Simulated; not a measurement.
# BaReH6: a trial structure relaxed, part 3 of 3

The task: take a trial cell of BaReH6 to zero force and stress.

DFT PBE, scalar-relativistic, plane waves, PAW. The steps go on from the part before.

## (6) Relaxation repeated from the relaxed cell

Contents of input.yaml:

```yaml
crystal:
  lattice:
    - [4.2619945412, 0.0, 0.0]
    - [-2.1309972706, 3.6909955434, 0.0]
    - [0.0, 0.0, 6.8937180471]
  atoms:
    - { symbol: Ba, position: [0.0, 0.0, 0.5] }
    - { symbol: Re, position: [0.0, 0.0, 0.0], spin: 1.73 }
    - { symbol: H, position: [0.5, 0.0, 0.0] }
    - { symbol: H, position: [0.0, 0.5, 0.0] }
    - { symbol: H, position: [0.5, 0.5, 0.0] }
    - { symbol: H, position: [0.5, 0.0, 0.5] }
    - { symbol: H, position: [0.0, 0.5, 0.5] }
    - { symbol: H, position: [0.5, 0.5, 0.5] }
basis:
  ecutwfc: 420
kpoints:
  mp_grid: { grid: [12, 12, 6] }
hamiltonian:
  xc: pbe
scf:
  occupations: { method: gaussian, width: 0.1 }
output:
  forces: true
  stress: true
  eigenvalues: true
  populations: true
  write_density: true
  write_potential: true
  elf: true
  volumetric_format: npy
magnetization:
  spin_polarized: true
relax:
  adjacent_minimum: "off"
  f_tol: 0.01
  max_steps: 80
  cell: { stress_tol: 0.05 }
```

Started as:

```bash
dft run input.yaml --threads 1 --pin off --max-ram 2560MiB --backend cpu --events-out ev --progress --plain --runs-dir out
```

Output:

```text
Warning: RAYON_NUM_THREADS=1 ignored (pool sized by the plan → 1); use --threads N
Engine: dft, aarch64-unknown-linux-gnu
Pseudopotentials: kind: paw
Pseudopotential: Ba, paw, valence charge 10, recommended cutoff 420 eV (normal), Ba.paw
Pseudopotential: Re, paw, valence charge 15, recommended cutoff 420 eV (normal), Re.paw
Pseudopotential: H, paw, valence charge 1, recommended cutoff 420 eV (normal), H.paw
Functional definition: PBE
  parameter kappa = 0.804
  parameter beta = 0.06672455060314922
  exchange = pbe_x(kappa = kappa, mu = beta*pi^2/3)
  correlation = pbe_c(beta = beta)
Crystal: 8 atoms, lattice volume = 108.445 Å³
Basis set: ecut = 420 eV, 2093 PW (Γ), exchange–correlation on 60×60×96 points (8 copies of the dense FFT grid, shifted against one another)
Bands: 25, of which v1, the nominal top of the filled ones, is band 16 counted from 1 (15 counted from 0)
Symmetry: 24 space group operations
Space group: P6/mmm (ITA 191), of the structure as read, at distance tolerance 4.8e-5 Å
Magnetic group: BNS 191.233 (UNI 1463), of the structure as read, at distance tolerance 4.8e-5 Å
k-points: 76 of 864
Non-local potential: Ba, projectors of the file, l = 0: 3, l = 1: 2, l = 2: 2, l = 3: 2
Non-local potential: Re, projectors of the file, l = 0: 3, l = 1: 2, l = 2: 2, l = 3: 1
Non-local potential: H, projectors of the file, l = 0: 2, l = 1: 1
PAW form: soft (Blöchl's): semilocal exchange-correlation on the pseudo side does not see the compensation charge
PAW one-centre angular grid: Ba, 194 points (default); XC on 64 Gauss nodes
PAW one-centre angular grid: Re, 590 points (default); XC on 64 Gauss nodes
PAW one-centre angular grid: H, 110 points (default); XC on 64 Gauss nodes
Initial density: superposition of atomic densities (chi_scale 0.1, normalization cell, long waves kept (reshape's long-wave potential 0.39 eV rms))
Starting moments: Σ|m| = 1.73 μB on 1 of 8 sites
Initial wavefunctions: pseudopotential atomic-orbital guess
Functional: x = pbe(κ = 0.804, μ = 0.2195149727645171), c = pbe(β = 0.06672455060314922)
SCF iter   1: F=—  HF=-16912.695312 eV  |F-HF|=—  |Δ(HF+E_count)|=         —  Δρ=6.32e-2 (↑6.32e-2 ↓5.95e-2)  dr2=6.02e1  dr2_m=7.96e-2  M=2.023 μB ∫|m|=2.062 μB  β_m=0.30  ethr=3.10e-3  ⟨swp⟩=9.9  Hψ=25551  notcnv=0
Mixer restart at iter 1: flushing history
preconditioner: auto → Kerker (q_TF=auto, 2.214 Å⁻¹)  [metal: Δε(μ)=0.003 eV  Ē_g=7.531 eV  σ=0.100 eV  W_gap=0.02  n_scr=22 (ndim 8)  ℏωp=14.7 eV  f_vac=0.000  D(μ)=5.36/eV (n_scr^D=42)]
spin=Collinear: Kerker preconditioning applied to the charge; magnetization (m = ρ↑ − ρ↓) channel mixes plain (no charge-response kernel on spin).
SCF iter   2: F=—  HF=-16909.420109 eV  |F-HF|=—  |Δ(HF+E_count)|=    3.28e0  Δρ=4.41e-2 (↑4.25e-2 ↓4.41e-2)  dr2=3.69e1  dr2_m=7.71e-2  M=2.113 μB ∫|m|=2.188 μB  β_m=0.65  ethr=3.10e-3  ⟨swp⟩=3.0  Hψ=9009  notcnv=0  defer=478
SCF iter   3: F=—  HF=-16902.495446 eV  |F-HF|=—  |Δ(HF+E_count)|=    6.92e0  Δρ=3.28e-2 (↑3.28e-2 ↓3.08e-2)  dr2=6.20e0  dr2_m=5.95e-2  M=2.072 μB ∫|m|=2.237 μB  β_m=0.70  ethr=3.10e-3  ⟨swp⟩=4.5  Hψ=10740  notcnv=0  defer=464
SCF iter   4: F=—  HF=-16903.128112 eV  |F-HF|=—  |Δ(HF+E_count)|=   6.33e-1  Δρ=1.07e-2 (↑1.07e-2 ↓7.06e-3)  dr2=9.78e-1  dr2_m=3.33e-2  M=2.353 μB ∫|m|=2.514 μB  β_m=0.82  ethr=3.10e-3  ⟨swp⟩=3.6  Hψ=8052  notcnv=0  defer=420
SCF iter   5: F=—  HF=-16903.333239 eV  |F-HF|=—  |Δ(HF+E_count)|=   2.05e-1  Δρ=8.27e-3 (↑5.89e-3 ↓8.27e-3)  dr2=4.72e-1  dr2_m=2.19e-2  M=2.784 μB ∫|m|=3.010 μB  β_m=0.87  ethr=3.10e-3  ⟨swp⟩=2.2  Hψ=6835  notcnv=0  defer=422
SCF iter   6: F=—  HF=-16903.351660 eV  |F-HF|=—  |Δ(HF+E_count)|=   1.84e-2  Δρ=2.77e-3 (↑2.60e-3 ↓2.77e-3)  dr2=4.57e-2  dr2_m=3.32e-3  M=2.814 μB ∫|m|=3.149 μB  β_m=0.93  ethr=1.52e-3  ⟨swp⟩=1.9  Hψ=4234  notcnv=0  defer=421
SCF iter   7: F=—  HF=-16903.358039 eV  |F-HF|=—  |Δ(HF+E_count)|=         —  Δρ=7.28e-4 (↑5.88e-4 ↓7.28e-4)  dr2=2.60e-3  dr2_m=1.84e-4  M=2.783 μB ∫|m|=3.198 μB  β_m=0.93  ethr=1.48e-4  ⟨swp⟩=2.4  Hψ=6093  notcnv=0  defer=400
Mixer restart at iter 7: flushing history
SCF iter   8: F=—  HF=-16903.358941 eV  |F-HF|=—  |Δ(HF+E_count)|=   9.02e-4  Δρ=3.80e-4 (↑2.63e-4 ↓3.80e-4)  dr2=3.89e-4  dr2_m=4.30e-5  M=2.771 μB ∫|m|=3.196 μB  β_m=0.97  ethr=8.39e-6  ⟨swp⟩=2.3  Hψ=5425  notcnv=0  defer=405
SCF iter   9: F=—  HF=-16903.359278 eV  |F-HF|=—  |Δ(HF+E_count)|=   3.37e-4  Δρ=1.65e-4 (↑1.14e-4 ↓1.65e-4)  dr2=1.07e-4  dr2_m=7.03e-6  M=2.771 μB ∫|m|=3.200 μB  β_m=0.98  ethr=1.25e-6  ⟨swp⟩=2.0  Hψ=4930  notcnv=0  defer=408
SCF iter  10: F=—  HF=-16903.359394 eV  |F-HF|=—  |Δ(HF+E_count)|=   1.16e-4  Δρ=5.95e-5 (↑4.44e-5 ↓5.95e-5)  dr2=2.68e-5  dr2_m=3.96e-7  M=2.772 μB ∫|m|=3.204 μB  β_m=0.99  ethr=3.46e-7  ⟨swp⟩=2.0  Hψ=5427  notcnv=0  defer=408
SCF iter  11: F=—  HF=-16903.359402 eV  |F-HF|=—  |Δ(HF+E_count)|=   7.99e-6  Δρ=1.81e-5 (↑1.66e-5 ↓1.81e-5)  dr2=2.18e-6  dr2_m=1.56e-7  M=2.771 μB ∫|m|=3.203 μB  β_m=1.00  ethr=8.63e-8  ⟨swp⟩=2.1  Hψ=5098  notcnv=0  defer=408
SCF iter  12: F=—  HF=-16903.359403 eV  |F-HF|=—  |Δ(HF+E_count)|=   6.04e-7  Δρ=8.51e-6 (↑7.41e-6 ↓8.51e-6)  dr2=1.07e-7  dr2_m=4.21e-8  M=2.771 μB ∫|m|=3.203 μB  β_m=1.00  ethr=7.03e-9  ⟨swp⟩=2.1  Hψ=5492  notcnv=0  defer=408
SCF iter  13: F=-16903.359403 eV  HF=-16903.359403 eV  |F-HF|=7.84e-9  |Δ(HF+E_count)|=   7.07e-8  Δρ=2.54e-6 (↑1.28e-6 ↓2.54e-6)  dr2=5.76e-9  dr2_m=2.04e-9  M=2.771 μB ∫|m|=3.203 μB  ethr=3.23e-10  ⟨swp⟩=16.5  Hψ=33712  notcnv=0
SCF 1 converged in 13 iterations: F = -16903.359403 eV  dr2 = 5.76e-9
relax step   1: F+E_penalty+E_count = -16903.35940269 eV  Δ(F+E_penalty+E_count) = +0.000e0 eV  max|allowed force component| = 1.541e-30 eV/Å  Δτ_max = 0.0000 Å  P = +0.014 GPa  Ω = 108.445 Å³  (13 SCF iters, dr2 threshold 1.00e-7 eV, accepted)
Initial density: handed on by an earlier stage of this run
Starting moments: Σ|m| = 1.73 μB on 1 of 8 sites; this step starts from the density that it was given
Initial wavefunctions: pseudopotential atomic-orbital guess (no wavefunctions were taken with the density)
iter 1 solved again at ethr=3.06e-8 eV; its pass at ethr=3.10e-3 eV (dr2=9.48e-6 eV) is discarded
SCF iter   1: F=—  HF=-16903.359402 eV  |F-HF|=—  |Δ(HF+E_count)|=         —  Δρ=2.70e-6 (↑1.33e-6 ↓2.70e-6)  dr2=5.78e-9  dr2_m=2.31e-9  M=2.771 μB ∫|m|=3.203 μB  β_m=0.65  ethr=3.06e-8  ⟨swp⟩=3.5  Hψ=32534  notcnv=0
preconditioner: auto → Kerker (q_TF=auto, 1.997 Å⁻¹)  [metal: Δε(μ)=0.017 eV  Ē_g=9.027 eV  σ=0.100 eV  W_gap=0.09  n_scr=22 (ndim 8)  ℏωp=16.3 eV  f_vac=0.013  D(μ)=3.05/eV (n_scr^D=22)]
spin=Collinear: Kerker preconditioning applied to the charge; magnetization (m = ρ↑ − ρ↓) channel mixes plain (no charge-response kernel on spin).
SCF iter   2: F=—  HF=-16903.359403 eV  |F-HF|=—  |Δ(HF+E_count)|=   8.00e-7  Δρ=2.01e-6 (↑7.11e-7 ↓2.01e-6)  dr2=2.54e-9  dr2_m=1.24e-9  M=2.771 μB ∫|m|=3.203 μB  β_m=0.65  ethr=1.86e-11  ⟨swp⟩=3.1  Hψ=7469  notcnv=0
SCF iter   3: F=—  HF=-16903.359403 eV  |F-HF|=—  |Δ(HF+E_count)|=   5.74e-9  Δρ=6.42e-7 (↑1.96e-7 ↓6.42e-7)  dr2=5.87e-10  dr2_m=9.42e-11  M=2.771 μB ∫|m|=3.203 μB  β_m=0.82  ethr=8.19e-12  ⟨swp⟩=2.0  Hψ=6127  notcnv=0
SCF iter   4: F=—  HF=-16903.359403 eV  |F-HF|=—  |Δ(HF+E_count)|=  1.35e-10  Δρ=1.37e-7 (↑9.17e-8 ↓1.37e-7)  dr2=1.09e-10  dr2_m=2.50e-12  M=2.771 μB ∫|m|=3.203 μB  β_m=0.91  ethr=1.89e-12  ⟨swp⟩=2.2  Hψ=5817  notcnv=0
SCF iter   5: F=-16903.359403 eV  HF=-16903.359403 eV  |F-HF|=7.28e-12  |Δ(HF+E_count)|=  3.64e-12  Δρ=3.94e-8 (↑3.94e-8 ↓3.60e-8)  dr2=1.63e-11  dr2_m=8.55e-14  M=2.771 μB ∫|m|=3.203 μB  ethr=1.00e-12  ⟨swp⟩=6.3  Hψ=18696  notcnv=0
SCF 2 converged in 5 iterations: F = -16903.359403 eV  dr2 = 1.63e-11
relax step   2: F+E_penalty+E_count = -16903.35940269 eV  Δ(F+E_penalty+E_count) = -6.246e-9 eV  max|allowed force component| = 1.717e-30 eV/Å  Δτ_max = 0.0000 Å  P = +0.013 GPa  Ω = 108.445 Å³  stress off target by 2.99e-2 GPa  SCF on the basis re-selected at this cell (its energy is not comparable with the rows above)  (5 SCF iters)
basis re-selected at this cell: Δ(F+E_penalty+E_count) = -6.246e-9 eV, ΔP = -0.000 GPa vs the last step (what re-selecting the basis moved, of the pressure what is left beyond the Pulay correction that the steps carried, after the strain that the cell walked since its last selection, with what the two solves' SCF thresholds leave and, on support functions, any second-order correction that the steps lacked; it is no measure of the basis error at this ecutwfc). This SCF's stress stands 2.99e-2 GPa from its target on what of the cell is left free (relax.cell.stress_tol is 5.00e-2 GPa) and its largest allowed force component is 1.72e-30 eV/Å (relax.f_tol is 1.00e-2 eV/Å): within both
SCF converged after 5 iterations
Magnetization: 2.7709 μB (16.8854 up, 14.1146 down)
Absolute magnetization: 3.2024 μB (∫|ρ↑−ρ↓|, with the PAW one-centre terms)
Spin contamination: 0.0973 ħ² per cell (⟨S²⟩ above its minimum at these occupations)
Per-site moments (μB) at R_I (Å): [(0.013429679234839913, 0.8790363741141877), (1.5706686845063575, 0.8790363741141877), (-0.048859443858443596, 0.8790363741141877), (-0.04885944385844433, 0.8790363741141877), (-0.04885944385844408, 0.8790363741141877), (0.007855016382322066, 0.8790363741141877), (0.007855016382322073, 0.8790363741141877), (0.00785501638232211, 0.8790363741141877)]
Free energy (F): -16903.359403 eV
Harris-Foulkes:  -16903.359403 eV  (|F-HF|=7.28e-12)
Internal energy: -16903.344165 eV  (E = F + TS)
E sigma→0 (E₀):  -16903.351784 eV
Entropy (-TS):   -0.015238 eV (-1.905 meV/atom)
Fermi energy:    5.155984 eV
--- Per-component energies (eV) ---
  E_band       = -410.468470
  E_kinetic    = 780.560671
  E_local      = -2226.157784  (includes V_loc(G=0)·N_el)
  E_nonlocal   = 121.037731
  E_hartree    = 799.141329
  E_xc         = -618.686963
  E_vxc        = -500.180745  (∫ρ·V_xc dr)
  E_paw        = -13889.294905  (= ΣΔE_a)
  E_vpaw       = -184.004419  (= ΣTr[D̂ρ^β])
  E_aug_tail   = -0.006531  (compensation charges beyond the density's cutoff)
  E_ewald      = -1869.937713
  E_smearing   = -0.015238  (= −TS)
  E_closure    = 0.000000  (closes the sum)
  Σ components = -16903.359403   (vs F -16903.359403, Δ=0.00e0)
--- Forces (eV/Å), atoms counted from 1 ---
  atom   1  Ba    -0.00000000     0.00000000     0.00000000
  atom   2  Re    -0.00000000     0.00000000     0.00000000
  atom   3  H      0.00000000    -0.00000000     0.00000000
  atom   4  H      0.00000000     0.00000000     0.00000000
  atom   5  H      0.00000000     0.00000000     0.00000000
  atom   6  H     -0.00000000    -0.00000000     0.00000000
  atom   7  H     -0.00000000    -0.00000000     0.00000000
  atom   8  H      0.00000000     0.00000000     0.00000000
  max |Σ_I F_I| component: 9.86e-31 eV/Å
--- Stress (GPa, compression-positive) ---
        0.005133       0.000000       0.000000
        0.000000       0.005133       0.000000
        0.000000       0.000000       0.029862
  P = ⅓ Tr σ = 0.0134 GPa (0.134 kbar)
--- Band table (eV; the first three rows and the last of 152) ---
  k-point 0 ↑: bands = ["-75.4288", "-37.4919", "-37.4919", "-37.3377", "-20.8307", "-6.3243", "-5.9223", "-5.9223", "-2.2856", "0.3572", "1.6502", "1.6502", "3.1439", "3.6683", "3.6683", "3.7991", "3.7991", "6.8408", "10.6640", "10.6640", "11.1982", "11.2003", "11.5670", "11.5670", "11.8558"]
  k-point 1 ↑: bands = ["-75.4288", "-37.4919", "-37.4919", "-37.3377", "-20.8304", "-6.3423", "-5.9226", "-5.9226", "-2.2590", "0.3418", "1.6523", "1.6523", "3.2867", "3.6636", "3.6636", "3.8112", "3.8112", "6.6609", "10.6585", "10.6585", "10.8626", "11.0191", "11.0191", "11.2253", "12.5112"]
  k-point 2 ↑: bands = ["-75.4288", "-37.4919", "-37.4919", "-37.3377", "-20.8298", "-6.3778", "-5.9233", "-5.9233", "-2.2063", "0.3100", "1.6564", "1.6564", "3.6463", "3.6541", "3.6541", "3.8358", "3.8358", "6.1872", "10.5665", "10.5665", "10.6166", "10.6477", "10.6477", "11.2843", "13.0315"]
  k-point 75 ↓: bands = ["-74.2943", "-36.0696", "-36.0696", "-35.6830", "-20.7022", "-6.9627", "-6.9627", "-6.2360", "1.0023", "1.0023", "2.6768", "4.1720", "4.1720", "4.9034", "5.5651", "5.5651", "5.5903", "6.2718", "6.2718", "8.2541", "8.8418", "8.8418", "10.6501", "12.8161", "12.8161"]
--- Relaxed structure (1 steps of the walk, 1 accepted, 1 SCFs on fresh bases) ---
  F+E_penalty+E_count = -16903.35940269 eV   max|allowed force component| = 1.717e-30 eV/Å   (the final SCF, on the basis selected at the relaxed cell)
  cell:  # Å, volume = 108.4451 Å³
    - [4.261994541159699, 0.0, 0.0]
    - [-2.1309972705798494, 3.6909955434349015, 0.0]
    - [0.0, 0.0, 6.8937180471]
  atoms:
    - { symbol: Ba, position: [0.0, 0.0, 0.5] }
    - { symbol: Re, position: [0.0, 0.0, 0.0] }
    - { symbol: H, position: [0.49999999999999994, 0.0, 0.0] }
    - { symbol: H, position: [2.7755575615628914e-17, 0.5, 0.0] }
    - { symbol: H, position: [0.5, 0.5, 0.0] }
    - { symbol: H, position: [0.49999999999999994, 0.0, 0.5] }
    - { symbol: H, position: [2.7755575615628914e-17, 0.5, 0.5] }
    - { symbol: H, position: [0.5, 0.5, 0.5] }
--- Löwdin populations: 8 sites ---
  site symbol       q [e]    m [muB]
     0     Ba      8.1538     0.0064
     1     Re     14.6580     3.0507
     2      H      1.1859    -0.1025
     3      H      1.1859    -0.1025
     4      H      1.1859    -0.1025
     5      H      1.4085     0.0083
     6      H      1.4085     0.0083
     7      H      1.4085     0.0083
  spilling = 0.013065 (of n_electrons = 31.000000)
```

Wall time 2 min (1 thread of Arm Neoverse N1, shared host); peak memory 0.61 GiB.

The steps of the relaxation:

| step | E - E(step 1) (eV/cell) | largest force component (eV/Å) | pressure (GPa) | volume (Å³) |
| --- | --- | --- | --- | --- |
| 1 | 0.0000 | 0.0000 | 0.01 | 108.45 |
| 2 | 0.0000 | 0.0000 | 0.01 | 108.45 |

Step 1 is the start. Step 2 repeats the geometry before it on a plane-wave basis chosen anew for that cell, so its energy need not be comparable with the rows above.

|  | before | after | change |
| --- | --- | --- | --- |
| a (Å) | 4.262 | 4.262 | 0.0 % |
| b (Å) | 4.262 | 4.262 | 0.0 % |
| c (Å) | 6.894 | 6.894 | 0.0 % |
| volume (Å³/atom) | 13.56 | 13.56 | 0.0 % |
| shortest distance (Å) | 2.131 | 2.131 | 0.0 % |
| space group (0.01 Å) | P6/mmm | P6/mmm | same |

Forces and stress were held to the start's 24 operations: a distortion of lower symmetry was not tested.

Site by site:

```tsv
atom	moment in the atom's sphere (μB)	Löwdin electrons
Ba1	0.01	8.15
Re2	1.57	14.66
H3	-0.05	1.19
H4	-0.05	1.19
H5	-0.05	1.19
H6	0.01	1.41
H7	0.01	1.41
H8	0.01	1.41
```

The Löwdin counts miss 0.40 of the 31 electrons, which the atomic orbitals do not span, so they are no charges.

Density in a lattice plane of the grid's cell (edges 4.26 and 6.89 Å, at 0.000 of the third edge), which holds Ba and Re and H.

Values in e/Å³, 12 rows by 8 columns:
```
4.48 1.95 0.32 0.21 0.31 0.21 0.32 1.95
0.48 0.29 0.11 0.06 0.05 0.06 0.11 0.29
0.14 0.10 0.04 0.02 0.02 0.02 0.04 0.10
0.51 0.31 0.09 0.04 0.05 0.04 0.09 0.31
1.26 1.24 0.40 0.21 0.34 0.21 0.40 1.24
0.25 1.25 0.70 0.48 1.61 0.48 0.70 1.25
1.26 1.24 0.40 0.21 0.34 0.21 0.40 1.24
0.51 0.31 0.09 0.04 0.05 0.04 0.09 0.31
0.14 0.10 0.04 0.02 0.02 0.02 0.04 0.10
0.48 0.29 0.11 0.06 0.05 0.06 0.11 0.29
4.48 1.95 0.32 0.21 0.31 0.21 0.32 1.95
6.43 4.84 0.60 0.48 1.59 0.48 0.60 4.84
```
Columns run along the first of these edges and rows up along the second, over one cell in 8 and 12 even steps from the bottom left corner. Atoms in the plane (fractional): Ba at (0.00, 0.50), Re at (0.00, 0.00), H at (0.50, 0.00), H at (0.50, 0.50).

ELF in the same plane.

Ten even steps from ' ' (0.02) to '@' (1.00):
```
++****----##@@@@@@##----****
****==::::++%%@@%%++::::==**
====--::::::--==--::::::--==
====--::..          ..::--==
......                  ....
----..                  ..--
%%##**--    --++--    --**##
%%%%%%**::::##@@##::::**%%%%
..--%%##--==@@@@@@==--##%%--
    ####==++@@@@@@++==####  
..--%%##--==@@@@@@==--##%%--
%%%%%%**::::##@@##::::**%%%%
%%##**--    --++--    --**##
----..                  ..--
......                  ....
====--::..          ..::--==
====--::::::--==--::::::--==
****==::::++%%@@%%++::::==**
++****----##@@@@@@##----****
::++##----%%@@@@@@%%----##++
```
Columns run along the first of these edges and rows up along the second, over one cell in 14 and 20 even steps from the bottom left corner. Atoms in the plane (fractional): Ba at (0.00, 0.50), Re at (0.00, 0.00), H at (0.50, 0.00), H at (0.50, 0.50).

Both are smooth fields of the valence electrons: close to the nuclei they are not physical.

Spin density (up less down) in a lattice plane of the grid's cell (edges 4.26 and 6.89 Å, at 0.000 of the third edge), which holds Ba and Re and H.

Ten even steps from ' ' (-0.20 e/Å³) to '@' (0.56 e/Å³):
```
##@@@@++--::::..::::--++@@@@
##%%##==--::::::::::--==##%%
======----::::::::::----====
--------::::::::::::::------
::::::::::::::::::::::::::::
::::::::::::::::::::::::::::
::::::::::::::::::::::::::::
::::::::::::::::::::::::::::
::::::::::::::::::::::::::::
::::::::::::::::::::::::::::
::::::::::::::::::::::::::::
::::::::::::::::::::::::::::
::::::::::::::::::::::::::::
::::::::::::::::::::::::::::
::::::::::::::::::::::::::::
--------::::::::::::::------
======----::::::::::----====
##%%##==--::::::::::--==##%%
##@@@@++--::::..::::--++@@@@
%%####++--::..  ..::--++####
```
Columns run along the first of these edges and rows up along the second, over one cell in 14 and 20 even steps from the bottom left corner. Atoms in the plane (fractional): Ba at (0.00, 0.50), Re at (0.00, 0.00), H at (0.50, 0.00), H at (0.50, 0.50).

Maxima of ELF outside the ion cores: 1.00 at H.

## (7) Summary of results

What follows sums up all 3 parts. Changes of volume or cell count from the first structure of part 1.

```
                                                              quantity                                                                       value
                                symmetry at the end (tolerance 0.05 Å)                                                space group P6/mmm (No. 191)
                                                     conventional cell  a = 4.262 Å, b = 4.262 Å, c = 6.894 Å, α = 90.00°, β = 90.00°, γ = 120.00°
                                                                volume                                                               13.56 Å³/atom
energy over the elements (uncorrected; H, N, O, F and Cl as molecules)                                                               +1.19 eV/atom
                                                       gap on the mesh                                                                none (metal)
                                                          total moment                                                                2.77 μB/cell
```

What this shows: The space group P6/mmm (No. 191) is kept, and the volume per atom grows by 23.0 % from the first guess. The formation energy is positive, so the separate elements lie lower. No finished test with a distortion of lower symmetry is shown, so the end may be a saddle point. The runs treat Re without spin-orbit coupling. Other magnetic orders were not searched.
